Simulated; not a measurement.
# CdTeO3: the cost of one run

Computed with an electronic-structure code (DFT PBE, scalar-relativistic, plane waves, PAW, unless a step's input says otherwise).

## 1. The structure to begin with

Symmetry: P4/mmm, No. 123, tetragonal system. The conventional cell has a = 4.068 Å, b = 4.068 Å, c = 4.232 Å, α = 90.00°, β = 90.00°, γ = 90.00°. Cd (site symmetry 4/mmm) is surrounded by 12 O at 2.88 to 2.94 Å. Around Te (site symmetry 4/mmm) lie 6 O at 2.03 to 2.12 Å. O (site symmetry 4/mmm) is surrounded by 2 Te at 2.12 Å and 4 Cd at 2.88 Å. O (site symmetry mmm) is surrounded by 2 Te at 2.03 Å and 8 O at 2.88 to 2.94 Å and 4 Cd at 2.94 Å.

As a file:

```
Cd Te O
1.0
     4.06811    0.00000    0.00000
     0.00000    4.06811    0.00000
     0.00000    0.00000    4.23174
Cd Te O
1 1 3
Direct
  0.50000 0.50000 0.50000
  0.00000 0.00000 0.00000
  0.00000 0.00000 0.50000
  0.50000 0.00000 0.00000
  0.00000 0.50000 0.00000
```

Recipe of the guess: species swapped into a database cell of LaCuO3 (P4/mmm, No. 123), with Cd on the La sites and Te on the Cu sites. The dimensions are guesses.

## 2. Probe: one point on a coarse mesh

File input.yaml:

```yaml
crystal:
  lattice:
    - [4.06810864, 0.0, 0.0]
    - [0.0, 4.06810864, 0.0]
    - [0.0, 0.0, 4.23173971]
  atoms:
    - { symbol: Cd, position: [0.5, 0.5, 0.5] }
    - { symbol: Te, position: [0.0, 0.0, 0.0] }
    - { symbol: O, position: [0.0, 0.0, 0.5] }
    - { symbol: O, position: [0.5, 0.0, 0.0] }
    - { symbol: O, position: [0.0, 0.5, 0.0] }
basis:
  ecutwfc: 420
kpoints:
  mp_grid: { grid: [4, 4, 4] }
hamiltonian:
  xc: pbe
scf:
  occupations: { method: gaussian, width: 0.1 }
  lower_state_search: "off"
output:
  forces: true
  stress: true
  eigenvalues: true
```

The run is started by

```bash
$ dft run input.yaml --threads 1 --pin off --max-ram 2560MiB --backend cpu --events-out ev --progress --plain --runs-dir out
```

What time and memory should one allow on 1 thread of Intel Xeon 6975P-C (Granite Rapids), shared host?

About 1.9 s, with a peak of 0.4 GiB.
